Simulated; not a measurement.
# C213N2 defect cell: single point, part 2 of 3

Aim: for C213N2 defect cell, 3 runs in a chain (single point).

DFT r2SCAN, scalar-relativistic, plane waves, PAW, and further levels as typed in the inputs. The steps go on from the part before.

### 3 Hse06 at the ground geometry

It takes the final geometry of an earlier run.

Input file input.yaml:

```yaml
crystal:
  lattice:
    - [10.71, 0.0, 0.0]
    - [0.0, 10.71, 0.0]
    - [0.0, 0.0, 10.71]
  atoms:
    - { symbol: C, position: [0.4093787041, 0.4132101709, 0.4201231624], spin: 0.5 }
    - { symbol: C, position: [0.4093787041, 0.5867898291, 0.2465435042], spin: 0.5 }
    - { symbol: "N", position: [0.5909468059, 0.4091100046, 0.242443338] }
    - { symbol: "N", position: [0.5909468059, 0.5908899954, 0.4242233287] }
    - { symbol: C, position: [0.3335271142, 0.3346556594, 0.3343107211] }
    - { symbol: C, position: [0.3335271142, 0.6653443406, 0.3323559455] }
    - { symbol: C, position: [0.6661548899, 0.333971741, 0.3292362278] }
    - { symbol: C, position: [0.6661548899, 0.666028259, 0.3374304389] }
    - { symbol: C, position: [0.3335271142, 0.5009773878, 0.1679889928] }
    - { symbol: C, position: [0.3335271142, 0.4990226122, 0.4986776739] }
    - { symbol: C, position: [0.6661548899, 0.4959028944, 0.1673050744] }
    - { symbol: C, position: [0.6661548899, 0.5040971056, 0.4993615923] }
    - { symbol: C, position: [0.5036153075, 0.3337846222, 0.1671179556] }
    - { symbol: C, position: [0.4983263596, 0.3362933707, 0.4970399627] }
    - { symbol: C, position: [0.4983263596, 0.6637066293, 0.169626704] }
    - { symbol: C, position: [0.5036153075, 0.6662153778, 0.4995487111] }
    - { symbol: C, position: [0.4177961649, 0.4174032627, 0.0849753775] }
    - { symbol: C, position: [0.4177961649, 0.7483579559, 0.4159300706] }
    - { symbol: C, position: [0.7479937021, 0.4185138531, 0.4148194802] }
    - { symbol: C, position: [0.4177961649, 0.2516420441, 0.250736596] }
    - { symbol: C, position: [0.4177961649, 0.5825967373, 0.5816912892] }
    - { symbol: C, position: [0.7479937021, 0.5814861469, 0.2518471865] }
    - { symbol: C, position: [0.2500043807, 0.4167246427, 0.2500579761] }
    - { symbol: C, position: [0.5823116525, 0.4185063387, 0.5812871566] }
    - { symbol: C, position: [0.5823116525, 0.7479538232, 0.251839672] }
    - { symbol: C, position: [0.2500043807, 0.5832753573, 0.4166086906] }
    - { symbol: C, position: [0.5823116525, 0.2520461768, 0.4148269946] }
    - { symbol: C, position: [0.5823116525, 0.5814936613, 0.0853795101] }
    - { symbol: C, position: [0.1667823956, 0.5, 0.3333333333] }
    - { symbol: C, position: [0.4999160762, 0.167299847, 0.3330890623] }
    - { symbol: C, position: [0.4999160762, 0.499755729, 0.0006331803] }
    - { symbol: C, position: [0.4999160762, 0.500244271, 0.6660334863] }
    - { symbol: C, position: [0.4999160762, 0.832700153, 0.3335776043] }
    - { symbol: C, position: [0.8331572973, 0.5, 0.3333333333] }
    - { symbol: C, position: [0.4168938145, 0.7498323988, 0.0835009345] }
    - { symbol: C, position: [0.7511761287, 0.4163065395, 0.0822822397] }
    - { symbol: C, position: [0.7511761287, 0.7510510937, 0.4170267938] }
    - { symbol: C, position: [0.4168938145, 0.2501676012, 0.5831657322] }
    - { symbol: C, position: [0.7511761287, 0.2489489063, 0.2496398729] }
    - { symbol: C, position: [0.7511761287, 0.5836934605, 0.584384427] }
    - { symbol: C, position: [0.2490443333, 0.4172825322, 0.5839951063] }
    - { symbol: C, position: [0.2490443333, 0.750661773, 0.2506158656] }
    - { symbol: C, position: [0.5835495102, 0.7511081781, 0.5844415114] }
    - { symbol: C, position: [0.2490443333, 0.249338227, 0.4160508011] }
    - { symbol: C, position: [0.2490443333, 0.5827174678, 0.0826715604] }
    - { symbol: C, position: [0.5835495102, 0.2488918219, 0.0822251553] }
    - { symbol: C, position: [0.3341610217, 0.3335038823, 0.0008810392] }
    - { symbol: C, position: [0.3332380446, 0.3335999904, 0.6663931948] }
    - { symbol: C, position: [0.3332380446, 0.6664000096, 0.0002734718] }
    - { symbol: C, position: [0.3341610217, 0.6664961177, 0.6657856274] }
    - { symbol: C, position: [0.6669654018, 0.3329455287, -0.0006174066] }
    - { symbol: C, position: [0.6661982416, 0.3344516005, 0.6653611226] }
    - { symbol: C, position: [0.6661982416, 0.6655483995, 0.0013055441] }
    - { symbol: C, position: [0.6669654018, 0.6670544713, 0.6672840733] }
    - { symbol: C, position: [0.3341610217, 0.1675477059, 0.1668372156] }
    - { symbol: C, position: [0.3332380446, 0.1669401385, 0.4997333429] }
    - { symbol: C, position: [0.3332380446, 0.8330598615, 0.1669333237] }
    - { symbol: C, position: [0.3341610217, 0.8324522941, 0.4998294511] }
    - { symbol: C, position: [0.6669654018, 0.1660492601, 0.166278862] }
    - { symbol: C, position: [0.6661982416, 0.1679722107, 0.4988817328] }
    - { symbol: C, position: [0.6661982416, 0.8320277893, 0.1677849338] }
    - { symbol: C, position: [0.6669654018, 0.8339507399, 0.5003878047] }
    - { symbol: C, position: [0.1667743174, 0.3335487756, 0.166882109] }
    - { symbol: C, position: [0.1664707882, 0.3334208159, 0.4999125175] }
    - { symbol: C, position: [0.1664707882, 0.6665791841, 0.1667541492] }
    - { symbol: C, position: [0.1667743174, 0.6664512244, 0.4997845577] }
    - { symbol: C, position: [0.8339778611, 0.3328719422, 0.1662052755] }
    - { symbol: C, position: [0.8319860075, 0.3341443929, 0.4991889404] }
    - { symbol: C, position: [0.8319860075, 0.6658556071, 0.1674777262] }
    - { symbol: C, position: [0.8339778611, 0.6671280578, 0.5004613912] }
    - { symbol: C, position: [0.0832295305, 0.4167433926, 0.4165899408] }
    - { symbol: C, position: [0.4166817227, 0.0836129452, 0.4165404368] }
    - { symbol: C, position: [0.4166817227, 0.4167928965, 0.7497203882] }
    - { symbol: C, position: [0.7494290598, 0.7492854192, 0.0840479141] }
    - { symbol: C, position: [0.0832295305, 0.5832566074, 0.2500767259] }
    - { symbol: C, position: [0.4166817227, 0.5832071035, 0.9169462785] }
    - { symbol: C, position: [0.4166817227, 0.9163870548, 0.2501262299] }
    - { symbol: C, position: [0.7494290598, 0.2507145808, 0.5826187526] }
    - { symbol: C, position: [0.2503324457, 0.7497589657, 0.5830922991] }
    - { symbol: C, position: [0.5833092813, 0.0832957685, 0.2499133997] }
    - { symbol: C, position: [0.5833092813, 0.4165800664, 0.9166291018] }
    - { symbol: C, position: [0.9167114773, 0.41653058, 0.2498639134] }
    - { symbol: C, position: [0.2503324457, 0.2502410343, 0.0835743676] }
    - { symbol: C, position: [0.5833092813, 0.5834199336, 0.7500375648] }
    - { symbol: C, position: [0.5833092813, 0.9167042315, 0.416753267] }
    - { symbol: C, position: [0.9167114773, 0.58346942, 0.4168027533] }
    - { symbol: C, position: [0.1661958818, 0.1662702913, 0.3334181935] }
    - { symbol: C, position: [0.1661958818, 0.5000848602, -0.0003963754] }
    - { symbol: C, position: [0.1661958818, 0.4999151398, 0.667063042] }
    - { symbol: C, position: [0.1661958818, 0.8337297087, 0.3332484732] }
    - { symbol: C, position: [0.5001991349, 0.1661866296, -0.0004800371] }
    - { symbol: C, position: [0.4997551194, 0.1668918985, 0.6664414348] }
    - { symbol: C, position: [0.4997551194, 0.8331081015, 0.0002252318] }
    - { symbol: C, position: [0.5001991349, 0.8338133704, 0.6671467037] }
    - { symbol: C, position: [0.8336781676, 0.1662931552, 0.3330338341] }
    - { symbol: C, position: [0.8336781676, 0.4997005007, -0.0003735114] }
    - { symbol: C, position: [0.8336781676, 0.5002994993, 0.6670401781] }
    - { symbol: C, position: [0.8336781676, 0.8337068448, 0.3336328326] }
    - { symbol: C, position: [0.0832551696, 0.4165724984, 0.0832017067] }
    - { symbol: C, position: [0.0832551696, 0.7501316266, 0.4167608349] }
    - { symbol: C, position: [0.4168311047, 0.0833487053, 0.0833752197] }
    - { symbol: C, position: [0.4168311047, 0.7499581137, 0.749984628] }
    - { symbol: C, position: [0.7498278166, 0.083661006, 0.4164262524] }
    - { symbol: C, position: [0.7498278166, 0.4169070809, 0.7496723273] }
    - { symbol: C, position: [0.0832551696, 0.2498683734, 0.2499058318] }
    - { symbol: C, position: [0.0832551696, 0.5834275016, 0.5834649599] }
    - { symbol: C, position: [0.4168311047, 0.2500418863, 0.9166820387] }
    - { symbol: C, position: [0.4168311047, 0.9166512947, 0.583291447] }
    - { symbol: C, position: [0.7498278166, 0.5830929191, 0.9169943394] }
    - { symbol: C, position: [0.7498278166, 0.916338994, 0.2502404142] }
    - { symbol: C, position: [0.2503099163, 0.0835954655, 0.250096146] }
    - { symbol: C, position: [0.2503099163, 0.4167628126, 0.9169287988] }
    - { symbol: C, position: [0.5831258541, 0.083994179, 0.5828382815] }
    - { symbol: C, position: [0.5831258541, 0.7495049481, 0.9173275123] }
    - { symbol: C, position: [0.9162437383, 0.4169919423, 0.5830038877] }
    - { symbol: C, position: [0.9162437383, 0.7496705544, 0.2503252757] }
    - { symbol: C, position: [0.2503099163, 0.5832371874, 0.7497378678] }
    - { symbol: C, position: [0.2503099163, 0.9164045345, 0.4165705207] }
    - { symbol: C, position: [0.5831258541, 0.2504950519, 0.7493391544] }
    - { symbol: C, position: [0.5831258541, 0.916005821, 0.0838283852] }
    - { symbol: C, position: [0.9162437383, 0.2503294456, 0.416341391] }
    - { symbol: C, position: [0.9162437383, 0.5830080577, 0.083662779] }
    - { symbol: C, position: [-7.3585e-05, 0.3333991942, 0.3332566094] }
    - { symbol: C, position: [-7.3585e-05, 0.6666008058, 0.3334100572] }
    - { symbol: C, position: [0.3335385322, 0.0, 0.3333333333] }
    - { symbol: C, position: [0.6665181818, 0.0, 0.3333333333] }
    - { symbol: C, position: [-7.3585e-05, 0.4999232761, 0.1667325275] }
    - { symbol: C, position: [-7.3585e-05, 0.5000767239, 0.4999341392] }
    - { symbol: C, position: [0.3335385322, 0.5, 0.8333333333] }
    - { symbol: C, position: [0.6665181818, 0.5, 0.8333333333] }
    - { symbol: C, position: [0.4999769161, -0.0002463298, 0.166847205] }
    - { symbol: C, position: [0.4999769161, 0.0002463298, 0.4998194616] }
    - { symbol: C, position: [0.4999769161, 0.3335138717, 0.8330870035] }
    - { symbol: C, position: [0.4999769161, 0.6664861283, 0.8335796631] }
    - { symbol: C, position: [0.0831765346, 0.7498461683, 0.083487165] }
    - { symbol: C, position: [0.7500950282, 0.0828763201, 0.0831767924] }
    - { symbol: C, position: [0.7500950282, 0.7501565409, 0.7504570133] }
    - { symbol: C, position: [0.0831765346, 0.2501538317, 0.5831795017] }
    - { symbol: C, position: [0.7500950282, 0.2498434591, 0.9162096534] }
    - { symbol: C, position: [0.7500950282, 0.9171236799, 0.5834898742] }
    - { symbol: C, position: [0.2501030605, 0.0834295671, 0.5832078397] }
    - { symbol: C, position: [0.2501030605, 0.7498745063, 0.9167629004] }
    - { symbol: C, position: [0.9169760006, 0.7503061675, 0.5836395008] }
    - { symbol: C, position: [0.2501030605, 0.2501254937, 0.7499037663] }
    - { symbol: C, position: [0.2501030605, 0.9165704329, 0.083458827] }
    - { symbol: C, position: [0.9169760006, 0.2496938325, 0.0830271658] }
    - { symbol: C, position: [0.1669280974, 0.1667323464, 6.56798e-05] }
    - { symbol: C, position: [0.1667128292, 0.1668020719, 0.6665312614] }
    - { symbol: C, position: [0.1667128292, 0.8331979281, 0.0001354052] }
    - { symbol: C, position: [0.1669280974, 0.8332676536, 0.6666009869] }
    - { symbol: C, position: [0.8333897279, 0.1664514252, -0.0002152415] }
    - { symbol: C, position: [0.8330680664, 0.1670529454, 0.666280388] }
    - { symbol: C, position: [0.8330680664, 0.8329470546, 0.0003862787] }
    - { symbol: C, position: [0.8333897279, 0.8335485748, 0.6668819082] }
    - { symbol: C, position: [0.0830693695, 0.0831416375, 0.4164879033] }
    - { symbol: C, position: [0.0830693695, 0.4168454301, 0.7501916958] }
    - { symbol: C, position: [0.4167764944, 0.083360254, 0.7499730793] }
    - { symbol: C, position: [0.0830693695, 0.5831545699, 0.9164749709] }
    - { symbol: C, position: [0.0830693695, 0.9168583625, 0.2501787634] }
    - { symbol: C, position: [0.4167764944, 0.916639746, 0.9166935873] }
    - { symbol: C, position: [0.583301582, 0.0830676019, 0.9164009352] }
    - { symbol: C, position: [0.9167808882, 0.0830238248, 0.2499486668] }
    - { symbol: C, position: [0.9167808882, 0.4166153334, 0.9163571581] }
    - { symbol: C, position: [0.583301582, 0.9169323981, 0.7502657314] }
    - { symbol: C, position: [0.9167808882, 0.5833846666, 0.7503095086] }
    - { symbol: C, position: [0.9167808882, 0.9169761752, 0.4167179999] }
    - { symbol: C, position: [0.0001109997, 0.3332077776, -0.0001888349] }
    - { symbol: C, position: [-0.0002418961, 0.3333953398, 0.6664271607] }
    - { symbol: C, position: [-0.0002418961, 0.6666046602, 0.000239506] }
    - { symbol: C, position: [0.0001109997, 0.6667922224, 0.6668555016] }
    - { symbol: C, position: [0.3333794889, -2.7249e-05, 9.73535e-05] }
    - { symbol: C, position: [0.3333794889, 2.7249e-05, 0.6665693132] }
    - { symbol: C, position: [0.6666459624, -0.0004517762, 0.0001615934] }
    - { symbol: C, position: [0.6666459624, 0.0004517762, 0.6665050732] }
    - { symbol: C, position: [0.0001109997, 0.1664778318, 0.1665411109] }
    - { symbol: C, position: [-0.0002418961, 0.1669061726, 0.4999379935] }
    - { symbol: C, position: [-0.0002418961, 0.8330938274, 0.1667286732] }
    - { symbol: C, position: [0.0001109997, 0.8335221682, 0.5001255558] }
    - { symbol: C, position: [0.3333794889, 0.1667640202, 0.8333060843] }
    - { symbol: C, position: [0.3333794889, 0.8332359798, 0.8333605824] }
    - { symbol: C, position: [0.6666459624, 0.1668282601, 0.8328815572] }
    - { symbol: C, position: [0.6666459624, 0.8331717399, 0.8337851095] }
    - { symbol: C, position: [0.1668615951, 7.82447e-05, 0.1666627955] }
    - { symbol: C, position: [0.1668615951, -7.82447e-05, 0.5000038712] }
    - { symbol: C, position: [0.1668615951, 0.3333294621, 0.833411578] }
    - { symbol: C, position: [0.1668615951, 0.6666705379, 0.8332550887] }
    - { symbol: C, position: [0.8332415931, -0.0003628948, 0.1666578229] }
    - { symbol: C, position: [0.8332415931, 0.0003628948, 0.5000088437] }
    - { symbol: C, position: [0.8332415931, 0.3333244896, 0.8329704385] }
    - { symbol: C, position: [0.8332415931, 0.6666755104, 0.8336962282] }
    - { symbol: C, position: [0.08351928, 0.0832785819, 0.0833365389] }
    - { symbol: C, position: [0.08351928, 0.7499967944, 0.7500547514] }
    - { symbol: C, position: [0.7499077587, 0.0835723094, 0.749761024] }
    - { symbol: C, position: [0.08351928, 0.2500032056, 0.9166119153] }
    - { symbol: C, position: [0.08351928, 0.9167214181, 0.5833301277] }
    - { symbol: C, position: [0.7499077587, 0.9164276906, 0.9169056427] }
    - { symbol: C, position: [0.2501289357, 0.0833602092, 0.9166935426] }
    - { symbol: C, position: [0.9165396372, 0.0836187427, 0.5832095301] }
    - { symbol: C, position: [0.9165396372, 0.7498761968, 0.916952076] }
    - { symbol: C, position: [0.2501289357, 0.9166397908, 0.7499731241] }
    - { symbol: C, position: [0.9165396372, 0.2501238032, 0.7497145907] }
    - { symbol: C, position: [0.9165396372, 0.9163812573, 0.0834571366] }
    - { symbol: C, position: [-0.0001108585, 0.0, 0.3333333333] }
    - { symbol: C, position: [-0.0001108585, 0.5, 0.8333333333] }
    - { symbol: C, position: [0.4999987402, 0.0, 0.8333333333] }
    - { symbol: C, position: [0.083409295, 0.0834134112, 0.7499199222] }
    - { symbol: C, position: [0.083409295, 0.9165865888, 0.9167467445] }
    - { symbol: C, position: [0.9167227327, 0.0832420716, 0.916575405] }
    - { symbol: C, position: [0.9167227327, 0.9167579284, 0.7500912617] }
    - { symbol: C, position: [4.01491e-05, -0.000138563, 3.30788e-05] }
    - { symbol: C, position: [4.01491e-05, 0.000138563, 0.6666335878] }
    - { symbol: C, position: [4.01491e-05, 0.1666997455, 0.8331947703] }
    - { symbol: C, position: [4.01491e-05, 0.8333002545, 0.8334718964] }
    - { symbol: C, position: [0.1667557577, 0.0, 0.8333333333] }
    - { symbol: C, position: [0.8332845004, 0.0, 0.8333333333] }
magnetization:
  spin_polarized: true
total_charge: -1
scf:
  occupations: { method: explicit, values: { up: [[1, 1]], down: [[1, 0]] } }
  n_extra_bands: 6
output:
  forces: true
  stress: false
  eigenvalues: true
kpoints:
  mp_grid: { grid: [1, 1, 1] }
hamiltonian:
  xc: hse06
```

Launch:

```console
dft run input.yaml --threads 8 --pin off --max-ram 24576MiB --backend cpu --events-out ev --progress --plain --runs-dir out
```

What it wrote, cut to the lines that bear on the results:

```text
Warning: RAYON_NUM_THREADS=8 ignored (pool sized by the plan → 8); use --threads N
scf.n_extra_bands = 6 over 432 filled bands (N_el = 863.0): the run solves 438 bands
[...]
Pseudopotentials: kind: paw
Pseudopotential: C, paw, valence charge 4, recommended cutoff 420 eV (normal), C.paw
Pseudopotential: N, paw, valence charge 5, recommended cutoff 420 eV (normal), N.paw
Functional definition: HSE06
[...]
--- Forces (eV/Å), atoms counted from 1 ---
  atom   1  C     -0.05900338     0.05232244    -0.05232244
  atom   2  C     -0.05900338    -0.05232244     0.05232244
  atom   3  N      0.18896491    -0.16558549    -0.16558549
  atom   4  N      0.18896491     0.16558549     0.16558549
  atom   5  C     -0.09730921    -0.08640010    -0.00655101
  atom   6  C     -0.09730921     0.08640010     0.00655101
  atom   7  C     -0.02130373     0.02144174    -0.06837837
  atom   8  C     -0.02130373    -0.02144174     0.06837837
[...]
--- Band table (eV) ---
[...]
```

It took 4.1 min on 8 threads of Intel Xeon 6975P-C (Granite Rapids), shared host; peak memory 7 GiB.

(Part 2 of 3 ends here.)
